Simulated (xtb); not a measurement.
# C3H9SeSi− (SMILES C[SiH2]CC[Se-]): GFN1-xTB

Aim: the vertical singlet–triplet gap of C3H9SeSi− at GFN1-xTB, from 2 runs. 

Program for the calculation: xtb 6.7.1.

5 further runs of the same task are left out: 5 set aside as unsound or not needed.

## (1) Starting point

The species is C3H9SeSi− (14 atoms), meant as a singlet with charge -1. SMILES: `C[SiH2]CC[Se-]`. The shape comes from GFN2-xTB, which is rough for such elements, and wasn't checked as a minimum. This is one conformer, not always the lowest.

Bond lengths: C1–Si2 1.911 Å, Si2–C3 1.897 Å, C3–C4 1.514 Å, C4–Se5 1.953 Å, C1–H6 1.085 Å, C1–H7 1.085 Å, C1–H8 1.086 Å, Si2–H9 1.460 Å, Si2–H10 1.472 Å, C3–H11 1.093 Å, C3–H12 1.098 Å, C4–H13 1.092 Å, C4–H14 1.093 Å. Some angles: C1–Si2–C3 107.7°, Si2–C3–C4 111.5°, C3–C4–Se5 112.7°, C1–Si2–H9 106.9°, C1–Si2–H10 106.2°, C3–Si2–H9 114.1°, C3–Si2–H10 110.8°, Si2–C1–H6 110.0°, Si2–C1–H7 111.8°, Si2–C1–H8 112.0°.

## (2) Energy and gradient at GFN1-xTB

File .CHRG:

```
-1
```

File .UHF:

```
0
```

File struc.xyz:

```xyz
14
start
C     -1.64311000     0.92856000     1.29362000
Si    -0.41726000     0.78891000    -0.16513000
C      0.68518000    -0.72296000     0.14948000
C      1.35785000    -1.19296000    -1.12318000
Se     2.39567000     0.21509000    -1.99188000
H     -2.29825000     1.78105000     1.14844000
H     -1.12948000     1.06729000     2.23960000
H     -2.26879000     0.04610000     1.38500000
H      0.30982000     2.05322000    -0.23020000
H     -1.23548000     0.59576000    -1.37305000
H      1.45971000    -0.45808000     0.87397000
H      0.11772000    -1.56013000     0.57736000
H      0.61691000    -1.52434000    -1.85389000
H      2.04950000    -2.01752000    -0.93016000
```

The run is started by

```bash
xtb struc.xyz --gfn1 --grad > struc.out
```

The program printed:

```text
* xtb version 6.7.1
[...]
[WARNING] Please study the warnings concerning your input carefully
-1- prog_main_parseArguments: The use of '--gfn1' is discouraged, please use '--gfn 1' next time
########################################################################
[...]
          :  # basis functions                  50          :
[...]
          :  # electrons                        32          :
[...]
          :  Hamiltonian                  GFN1-xTB          :
[...]
          :  net charge                         -1          :
          :  unpaired electrons                  0          :
[...]
   *** convergence criteria satisfied after 9 iterations ***
[...]
         ::                     SUMMARY                     ::
         :::::::::::::::::::::::::::::::::::::::::::::::::::::
         :: total energy             -16.575323424686 Eh    ::
         :: gradient norm              0.059947695093 Eh/a0 ::
         :: HOMO-LUMO gap              2.517041198552 eV    ::
         ::.................................................::
         :: SCC energy               -16.743539521051 Eh    ::
         :: -> electrostatic           0.111305474364 Eh    ::
         :: repulsion energy           0.173858794983 Eh    ::
         :: dispersion energy         -0.005642698619 Eh    ::
         :: halogen bond corr.         0.000000000000 Eh    ::
         :: add. restraining           0.000000000000 Eh    ::
         :: total charge              -1.000000000000 e     ::
         :::::::::::::::::::::::::::::::::::::::::::::::::::::
[...]
        16        2.0000           -0.1026965              -2.7945 (HOMO)
        17                         -0.0101969              -0.2775 (LUMO)
[...]
     #   Z sym  total        # sym  WBO       # sym  WBO       # sym  WBO
 ---------------------------------------------------------------------------
     1   6 C    3.923 --     2 Si   0.998     6 H    0.956     8 H    0.956
                             7 H    0.955
     2  14 Si   4.616 --     3 C    1.053     1 C    0.998     9 H    0.944
                            10 H    0.941     5 Se   0.388
     3   6 C    3.969 --     2 Si   1.053     4 C    0.982    12 H    0.938
                            11 H    0.932
     4   6 C    3.964 --    14 H    0.995    13 H    0.993     3 C    0.982
                             5 Se   0.924
     5  34 Se   1.423 --     4 C    0.924     2 Si   0.388
     6   1 H    1.005 --     1 C    0.956
     7   1 H    1.004 --     1 C    0.955
     8   1 H    1.003 --     1 C    0.956
     9   1 H    1.009 --     2 Si   0.944
[...]
          | TOTAL ENERGY              -16.575323424686 Eh   |
          | GRADIENT NORM               0.059947695093 Eh/α |
          | HOMO-LUMO GAP               2.517041198552 eV   |
           -------------------------------------------------
[...]
```

Standard error:

```text
normal termination of xtb
```

Run time: 0.059 s. Hardware: 1 thread of Intel Xeon Platinum 8259CL at 2.50GHz (Skylake/Cascade Lake), shared host.

## (3) The triplet

File coord:

```
$coord angs
    -1.6431100     0.9285600     1.2936200  C
    -0.4172600     0.7889100    -0.1651300  Si
     0.6851800    -0.7229600     0.1494800  C
     1.3578500    -1.1929600    -1.1231800  C
     2.3956700     0.2150900    -1.9918800  Se
    -2.2982500     1.7810500     1.1484400  H
    -1.1294800     1.0672900     2.2396000  H
    -2.2687900     0.0461000     1.3850000  H
     0.3098200     2.0532200    -0.2302000  H
    -1.2354800     0.5957600    -1.3730500  H
     1.4597100    -0.4580800     0.8739700  H
     0.1177200    -1.5601300     0.5773600  H
     0.6169100    -1.5243400    -1.8538900  H
     2.0495000    -2.0175200    -0.9301600  H
$end
```

The run is started by

```bash
xtb coord --grad -c -1 -u 2 --gfn 1 > coord.out
```

The program printed:

```text
* xtb version 6.7.1
[...]
          :  # basis functions                  50          :
[...]
          :  # electrons                        32          :
[...]
          :  Hamiltonian                  GFN1-xTB          :
[...]
          :  net charge                         -1          :
          :  unpaired electrons                  2          :
[...]
   *** convergence criteria satisfied after 14 iterations ***
[...]
         ::                     SUMMARY                     ::
         :::::::::::::::::::::::::::::::::::::::::::::::::::::
         :: total energy             -16.430242025141 Eh    ::
         :: gradient norm              0.077436811846 Eh/a0 ::
         :: HOMO-LUMO gap              0.189682795034 eV    ::
         ::.................................................::
         :: SCC energy               -16.598458121506 Eh    ::
         :: -> electrostatic           0.088783683413 Eh    ::
         :: repulsion energy           0.173858794983 Eh    ::
         :: dispersion energy         -0.005642698619 Eh    ::
         :: halogen bond corr.         0.000000000000 Eh    ::
         :: add. restraining           0.000000000000 Eh    ::
         :: total charge              -1.000000000079 e     ::
         :::::::::::::::::::::::::::::::::::::::::::::::::::::
[...]
        17        0.9751            0.0019278               0.0525 (HOMO)
        18        0.0249            0.0088985               0.2421 (LUMO)
[...]
     #   Z sym  total        # sym  WBO       # sym  WBO       # sym  WBO
 ---------------------------------------------------------------------------
     1   6 C    3.930 --     2 Si   1.003     6 H    0.947     8 H    0.946
                             7 H    0.946
     2  14 Si   4.638 --     3 C    1.005     1 C    1.003     9 H    0.947
                            10 H    0.947     5 Se   0.280     4 C    0.115
     3   6 C    3.951 --     2 Si   1.005     4 C    0.991    12 H    0.940
                            11 H    0.940
     4   6 C    3.938 --     3 C    0.991    14 H    0.984    13 H    0.971
                             5 Se   0.827     2 Si   0.115
     5  34 Se   1.248 --     4 C    0.827     2 Si   0.280
     6   1 H    1.071 --     1 C    0.947
     7   1 H    1.020 --     1 C    0.946
     8   1 H    1.030 --     1 C    0.946
     9   1 H    0.997 --     2 Si   0.947
[...]
          | TOTAL ENERGY              -16.430242025141 Eh   |
          | GRADIENT NORM               0.077436811846 Eh/α |
          | HOMO-LUMO GAP               0.189682795034 eV   |
           -------------------------------------------------
[...]
```

Standard error:

```text
normal termination of xtb
```

Wall time 0.067 s (1 thread of Intel Xeon Platinum 8259CL at 2.50GHz (Skylake/Cascade Lake), shared host).

## (4) What came out

Level: GFN1-xTB.

| quantity | value |
| --- | --- |
| singlet: total energy | -16.57532 Eh |
| singlet: HOMO energy | -2.79 eV |
| singlet: LUMO energy | -0.28 eV |
| singlet: HOMO–LUMO gap | 2.52 eV |
| singlet: dispersion energy | -14.81 kJ/mol |
| singlet: largest force on an atom | 2.177 eV/Å |
| triplet: total energy | -16.43024 Eh |
| triplet: HOMO energy (partly filled) | 0.05 eV |
| triplet: LUMO energy | 0.24 eV |
| triplet: dispersion energy | -14.81 kJ/mol |
| triplet: largest force on an atom | 2.570 eV/Å |
| vertical energy of the triplet above the singlet | 3.948 eV |

**Reading.** The method runs without spin polarisation, so open shells lack the exchange term that lowers high spin: such gaps come out too high and can have the wrong sign. The largest force (singlet) is 2.18 eV/Å: the shape isn't a stationary point for this species at this level. At this shape the triplet lies 3.95 eV (381 kJ/mol) above the singlet. For an anion a state so high probably lies above electron detachment. Mulliken charges (triplet) run from -0.18 on Se5 to -0.00 on H11. The HOMO (triplet) lies at positive energy, 0.05 eV: the electron is unbound at this level or held by a compact basis; values depend on the basis.
